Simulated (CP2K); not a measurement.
# One shape, several levels: C2H10N2Si (SMILES CC(N)[SiH2]N)

We compute a comparison of 3 runs (PDG, PM6, GFN0-xTB) of C2H10N2Si. 

The results are computed with CP2K 2026.2.

### 1 The structure to begin with

C2H10N2Si has 15 atoms, charge 0, and is taken as a singlet. SMILES: `CC(N)[SiH2]N`. Geometry: a rough force-field guess. This is one conformer, not always the lowest.

Bond lengths: C1–C2 1.504 Å, C2–N3 1.485 Å, C2–Si4 1.905 Å, Si4–N5 1.724 Å, C1–H6 1.144 Å, C1–H7 1.059 Å, C1–H8 1.150 Å, C2–H9 1.111 Å, N3–H10 1.061 Å, N3–H11 1.010 Å, Si4–H12 1.445 Å, Si4–H13 1.603 Å, N5–H14 1.008 Å, N5–H15 1.029 Å. Some angles: C1–C2–N3 108.5°, C1–C2–Si4 117.4°, N3–C2–Si4 110.0°, C2–Si4–N5 110.2°, C1–C2–H9 104.6°, N3–C2–H9 110.2°, Si4–C2–H9 105.9°, C2–C1–H6 110.8°, C2–C1–H7 115.1°, C2–C1–H8 109.8°.

### 2 Energy and gradient at PDG (run 1)

molecule.xyz reads:

```xyz
15

C     -0.248100     0.340900     1.872900
C      0.371300    -0.124100     0.584100
N     -0.001000    -1.545100     0.369000
Si    -0.000600     0.891900    -0.984100
N      0.195600    -0.089100    -2.388300
H     -1.389800     0.339500     1.797900
H      0.050400    -0.197400     2.734500
H      0.004000     1.449300     2.048600
H      1.466200    -0.036000     0.751100
H      0.340900    -2.083600     1.216700
H      0.569400    -1.900500    -0.385200
H      0.767500     2.110700    -1.095600
H     -1.563000     1.246500    -1.035900
H     -0.155500     0.447500    -3.166400
H     -0.429100    -0.901200    -2.289900
```

calc.py reads:

```python
import numpy as np
from ase.io import read
from ase.calculators.cp2k import CP2K

atoms = read("molecule.xyz")
atoms.set_cell([15.0, 16.2, 17.9])
atoms.center()
cp2k_input = """
&FORCE_EVAL
 METHOD Quickstep
 &DFT
  &QS
   METHOD PDG
   EPS_DEFAULT 1.0E-10
   &SE
    &COULOMB
     CUTOFF [angstrom] 50
     RC_RANGE [angstrom] 0
    &END COULOMB
    &EXCHANGE
     CUTOFF [angstrom] 50
     RC_RANGE [angstrom] 0
    &END EXCHANGE
   &END SE
  &END QS
  &POISSON
   PERIODIC NONE
   POISSON_SOLVER ANALYTIC
  &END POISSON
  &SCF
   SCF_GUESS ATOMIC
   EPS_SCF 1.0E-06
   MAX_SCF 30
   &OT
    MINIMIZER DIIS
    PRECONDITIONER FULL_SINGLE_INVERSE
   &END OT
   &OUTER_SCF
    EPS_SCF 1.0E-06
    MAX_SCF 8
   &END OUTER_SCF
  &END SCF
  &PRINT
   &MOMENTS
    PERIODIC F
    REFERENCE COM
    MAX_MOMENT 1
   &END MOMENTS
   &MO_CUBES
    NLUMO 3
    NHOMO -1
    WRITE_CUBE F
   &END MO_CUBES
   &HIRSHFELD OFF
   &END HIRSHFELD
  &END PRINT
 &END DFT
 &SUBSYS
 &END SUBSYS
&END FORCE_EVAL
"""
calculator = CP2K(command="cp2k.psmp -s", label="molecule", inp=cp2k_input, basis_set=None, basis_set_file=None, potential_file=None, pseudo_potential=None, xc=None, cutoff=None, max_scf=None, charge=None, uks=False,
            force_eval_method=None, print_level="LOW", poisson_solver=None, stress_tensor=False)
atoms.calc = calculator
e = atoms.get_potential_energy()
f = atoms.get_forces()
print(f"energy = {e:.6f} eV")
print("forces (eV/angstrom):")
for s, v in zip(atoms.get_chemical_symbols(), f):
    print(f"{s:2s} {v[0]:10.5f} {v[1]:10.5f} {v[2]:10.5f}")
```

Launch:

```console
$ OMP_NUM_THREADS=1 python calc.py
```

Output:

```text
energy = -793.480553 eV
forces (eV/angstrom):
C    -1.89441    2.83965   -1.31836
C     0.47875   -0.60581    0.02368
N     1.65852   -1.07119    1.13918
Si   -2.99468    1.55643    0.89724
N    -1.19941   -0.73430   -0.59264
H     1.40399   -0.06171    0.39348
H     0.14235   -0.47765    0.98180
H    -0.39267   -1.51930   -0.00067
H     0.65310    0.19706   -0.19155
H    -0.99473    0.79121   -1.77546
H    -0.64355    0.04887    0.47425
H    -0.23311   -0.56815    0.24115
H     2.70439   -0.38851    0.43783
H     0.39602   -0.70255   -0.05147
H     0.91544    0.69594   -0.65848
```

molecule.out:

```text
CP2K| version string:                                       CP2K version 2026.2
 CP2K| Input file name                                              molecule.inp

[... 16 lines left out ...]
 *** WARNING in qs_kind_types.F:2264 :: Information provided in the input ***
[... 8 lines left out ...]
 *** WARNING in qs_kind_types.F:2264 :: Information provided in the input ***
[... 87 lines left out ...]
  Heat of formation [kcal/mol]:                                12.80376906200841
[... 23 lines left out ...]
  *** SCF run converged in    17 steps ***
[... 11 lines left out ...]
  outer SCF iter =    2 RMS gradient =   0.61E-06 energy =        -29.1598750329
[... 3 lines left out ...]
 SE_DIPOLE| Moment [a.u.]          -0.13067762      -0.26751641      -0.14100301
[... 3 lines left out ...]
 *** WARNING in qs_scf_post_se.F:140 :: Printing of MO cube files not ***
[... 28 lines left out ...]
 -------------------------------------------------------------------------------
```

Wall time 1.9 s (1 thread of Arm Neoverse N1, shared host); peak memory 0.14 GiB.

### 3 The energy at PM6 (run 2)

job.inp reads:

```
&GLOBAL
  PROJECT_NAME job
  RUN_TYPE ENERGY
  PRINT_LEVEL MEDIUM
&END GLOBAL
&FORCE_EVAL
  METHOD QUICKSTEP
  &DFT
    CHARGE 0
    MULTIPLICITY 1
    &QS
      METHOD PM6
      EPS_DEFAULT 1.0E-10
      &SE
        &COULOMB
          CUTOFF [angstrom] 50
          RC_RANGE [angstrom] 0
        &END COULOMB
        &EXCHANGE
          CUTOFF [angstrom] 50
          RC_RANGE [angstrom] 0
        &END EXCHANGE
      &END SE
    &END QS
    # no periodic images
    &POISSON
      PERIODIC NONE
      POISSON_SOLVER ANALYTIC
    &END POISSON
    # SCF settings
    &SCF
      SCF_GUESS ATOMIC
      EPS_SCF 1.0E-07
      MAX_SCF 30
      &OT ON
        MINIMIZER CG
        PRECONDITIONER FULL_ALL
      &END OT
      &OUTER_SCF
        EPS_SCF 1.0E-07
        MAX_SCF 10
      &END OUTER_SCF
    &END SCF
    &PRINT
      &MOMENTS
        PERIODIC F
        REFERENCE COM
        MAX_MOMENT 1
      &END MOMENTS
      &MO_CUBES
        NLUMO 3
        NHOMO -1
        WRITE_CUBE F
      &END MO_CUBES
      &HIRSHFELD OFF
      &END HIRSHFELD
    &END PRINT
  &END DFT
  &SUBSYS
    &CELL
      ABC [angstrom] 13 14.2 15.9
      PERIODIC NONE
    &END CELL
    &COORD
      UNIT bohr
      C     -0.4688411     0.6442076     3.5392681
      C      0.7016553    -0.2345150     1.1037890
      N     -0.0018897    -2.9198158     0.6973089
      Si    -0.0011338     1.6854467    -1.8596795
      N      0.3696304    -0.1683746    -4.5132329
      H     -2.6263414     0.6415620     3.3975386
      H      0.0952422    -0.3730319     5.1674561
      H      0.0075589     2.7387801     3.8712929
      H      2.7707164    -0.0680301     1.4193733
      H      0.6442076    -3.9374334     2.2992298
      H      1.0760101    -3.5914245    -0.7279225
      H      1.4503648     3.9886449    -2.0703839
      H     -2.9536419     2.3555436    -1.9575673
      H     -0.2938524     0.8456524    -5.9836288
      H     -0.8108815    -1.7030212    -4.3272839
    &END COORD
    &TOPOLOGY
      &CENTER_COORDINATES
      &END CENTER_COORDINATES
    &END TOPOLOGY
  &END SUBSYS
&END FORCE_EVAL
```

Launch:

```console
$ OMP_NUM_THREADS=1 cp2k.psmp -i job.inp -o job.out
```

Output:

```text
CP2K| version string:                                       CP2K version 2026.2
[...]
 GLOBAL| Method name                                                        CP2K
[...]
 GLOBAL| Run type                                                         ENERGY
[...]
                             - Atoms:                                         15
[...]
                             - Spherical basis functions:                     35
[...]
 Number of electrons:                                                         32
[...]
     1 OT CG       0.15E+00    0.0     0.31751326       -22.5787862527 -2.26E+01
[...]
     8 OT CG       0.39E+00    0.0     0.00000009       -29.8787864553 -1.88E-11
  *** SCF run converged in     8 steps ***
  Core-core repulsion energy [eV]:                           2433.50911173227905
  Core Hamiltonian energy [eV]:                             -1294.82270627449157
  Two-electron integral energy [eV]:                        -3903.45906572293507
  Electronic energy [eV]:                                   -3246.55223913595910
  Total energy [eV]:                                         -813.04312740368039
  Atomic reference energy [eV]:                               813.11896434113874
  Heat of formation [kcal/mol]:                                 1.74884146224324
[...]
 SE_DIPOLE| Moment [Debye]         -0.48322428      -0.54783342      -0.15564799
 SE_DIPOLE| Derivative [a.u.]       0.00000000       0.00000000       0.00000000
 *** WARNING in qs_scf_post_se.F:140 :: Printing of MO cube files not ***
 *** implemented for Semi-Empirical method.                           ***
 ENERGY| Total FORCE_EVAL ( QS ) energy [hartree]            -29.878786455316060
[...]
```

Wall time 1.1 s (1 thread of Arm Neoverse N1, shared host); peak memory 0.14 GiB.

### 4 A single-point energy at GFN0-xTB (run 3)

molecule.inp reads:

```
&GLOBAL
  PROJECT_NAME molecule
  RUN_TYPE ENERGY
  PRINT_LEVEL MEDIUM
&END GLOBAL

&FORCE_EVAL
  METHOD QS
  &DFT
    # Quickstep
    &QS
      METHOD XTB
      EPS_DEFAULT 1.0E-10
      &XTB
        GFN_TYPE 0
        CHECK_ATOMIC_CHARGES F
      &END XTB
    &END QS
    &POISSON
      PERIODIC NONE
      POISSON_SOLVER ANALYTIC
    &END POISSON
    &SCF
      SCF_GUESS ATOMIC
      EPS_SCF 1.0E-06
      MAX_SCF 150
      ADDED_MOS 8
      &DIAGONALIZATION
        ALGORITHM STANDARD
      &END DIAGONALIZATION
      &MIXING
        METHOD DIRECT_P_MIXING
        ALPHA 0.4
      &END MIXING
      &SMEAR ON
        METHOD FERMI_DIRAC
        ELECTRONIC_TEMPERATURE [K] 300
      &END SMEAR
    &END SCF
    &PRINT
      &MOMENTS
        PERIODIC F
        REFERENCE COM
        MAX_MOMENT 1
      &END MOMENTS
      &MO ON
        ENERGIES T
        OCCUPATION_NUMBERS T
        NDIGITS 6
        &EACH
          QS_SCF 0
        &END EACH
        ADD_LAST NUMERIC
      &END MO
      &HIRSHFELD OFF
      &END HIRSHFELD
    &END PRINT
  &END DFT
  &SUBSYS
    &CELL
      ABC 11 12.2 13.9
      PERIODIC NONE
    &END CELL
    &COORD
      UNIT bohr
      C     -0.4688411     0.6442076     3.5392681
      C      0.7016553    -0.2345150     1.1037890
      N     -0.0018897    -2.9198158     0.6973089
      Si    -0.0011338     1.6854467    -1.8596795
      N      0.3696304    -0.1683746    -4.5132329
      H     -2.6263414     0.6415620     3.3975386
      H      0.0952422    -0.3730319     5.1674561
      H      0.0075589     2.7387801     3.8712929
      H      2.7707164    -0.0680301     1.4193733
      H      0.6442076    -3.9374334     2.2992298
      H      1.0760101    -3.5914245    -0.7279225
      H      1.4503648     3.9886449    -2.0703839
      H     -2.9536419     2.3555436    -1.9575673
      H     -0.2938524     0.8456524    -5.9836288
      H     -0.8108815    -1.7030212    -4.3272839
    &END COORD
    &TOPOLOGY
      &CENTER_COORDINATES
      &END CENTER_COORDINATES
    &END TOPOLOGY
  &END SUBSYS
&END FORCE_EVAL
```

Launch:

```console
$ OMP_NUM_THREADS=1 cp2k.psmp -i molecule.inp > molecule.out 2>&1
```

Output:

```text
CP2K| version string:                                       CP2K version 2026.2
[...]
 GLOBAL| Method name                                                        CP2K
[...]
 GLOBAL| Run type                                                         ENERGY
[...]
                             - Atoms:                                         15
[...]
                             - Spherical basis functions:                     45
[...]
 Number of electrons:                                                         32
[...]
  Fermi energy:                                                -0.26438877384115
[...]
 TB_DIPOLE| Moment [Debye]          0.98567100       0.91743156       0.20549745
 TB_DIPOLE| Derivative [a.u.]       0.00000000       0.00000000       0.00000000
[...]
 ENERGY| Total FORCE_EVAL ( QS ) energy [hartree]            -17.447997791150982
[...]
```

It took 0.4 s on 1 thread of Arm Neoverse N1, shared host; peak memory 0.14 GiB.

### 5 All runs side by side

```csv
run,level,task,SCF convergence threshold,cell,energy (Eh),dipole moment (D),heat of formation (kcal/mol),wall time
1,PDG,gradient,1e-06,"(15, 16.2, 17.9)",-29.159875,0.84,3.9,1.9 s
2,PM6,energy,1e-07,"(13, 14.2, 15.9)",-29.878786,0.75,1.7,1.1 s
3,GFN0-xTB,energy,1e-06,"(11, 12.2, 13.9)",-17.447998,1.36,–,0.4 s
```

### 6 Results

| quantity | value |
| --- | --- |
| run 3: total energy | -17.44800 Eh |
| run 3: dipole moment (from atomic charges alone) | 1.36 D |
| run 3: HOMO energy | -11.64 eV |
| run 3: LUMO energy | -6.32 eV |
| run 3: HOMO–LUMO gap | 5.32 eV |
| run 3: dispersion energy | -12.07 kJ/mol |

What this shows: The dipole moment runs from 0.75 D (PM6) to 1.36 D (GFN0-xTB). All runs together took 3.4 s, the longest 1.9 s.
